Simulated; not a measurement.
Program: an electronic-structure code.

The input (input.yaml):

```yaml
crystal:
  lattice:
    - [-4.102504, -4.102504, 0.0]
    - [4.102504, -4.102504, 0.0]
    - [0.0, 0.0, 6.994589]
  atoms:
    - { symbol: Th, position: [0.21544485, 0.74165243, 0.81170059] }
    - { symbol: Th, position: [0.26106982, 0.23387784, 0.19304059] }
    - { symbol: S, position: [0.20058774, 0.19376611, 0.70490764] }
    - { symbol: S, position: [0.26833421, 0.73464585, 0.38129873] }
    - { symbol: O, position: [0.44839103, 0.45825861, -0.01307666] }
    - { symbol: O, position: [-0.05014007, 0.5541804, 0.02737752] }
    - { symbol: Th, position: [0.72828506, 0.22668772, 0.7814079] }
    - { symbol: Th, position: [0.74078052, 0.77790152, 0.20031867] }
    - { symbol: S, position: [0.7753636, 0.77209032, 0.63028362] }
    - { symbol: S, position: [0.80937722, 0.26214246, 0.38449342] }
    - { symbol: O, position: [-0.051436, 0.01827609, -0.01407745] }
    - { symbol: O, position: [0.45248273, -0.02136892, 0.00567136] }
basis:
  ecutwfc: 420.0
kpoints:
  mp_grid: { grid: [2, 2, 2] }
hamiltonian:
  xc: pbe
scf:
  occupations: { method: fermi_dirac, width: 0.24 }
  lower_state_search: "off"
  max_iter: 50
md:
  timestep: 1
  n_steps: 25
  ensemble: nvt_nose_hoover
  temperature: 1680.0
  initial_velocities: maxwell_boltzmann
  seed: 469345
  nose_hoover: { tau: 50.0, chain_length: 3 }
  masses: [{ species: Th, mass: 0.0 }]
```

Launched with:

```bash
$ dft run input.yaml --threads 1 --pin off --max-ram 3072MiB --backend cpu --events-out ev --progress --plain --runs-dir out
```

**Question.** Does this input run?

**Answer.** The input was rejected before any iteration.

```
Error: invalid value for `md.masses[].mass`: must be finite and > 0; got 0 u
```

The PBE dynamics run behind this (12 atoms in its input) lasted 0.03 s of wall time on one thread of Arm Neoverse N1. The host was shared, and the program was a development build.
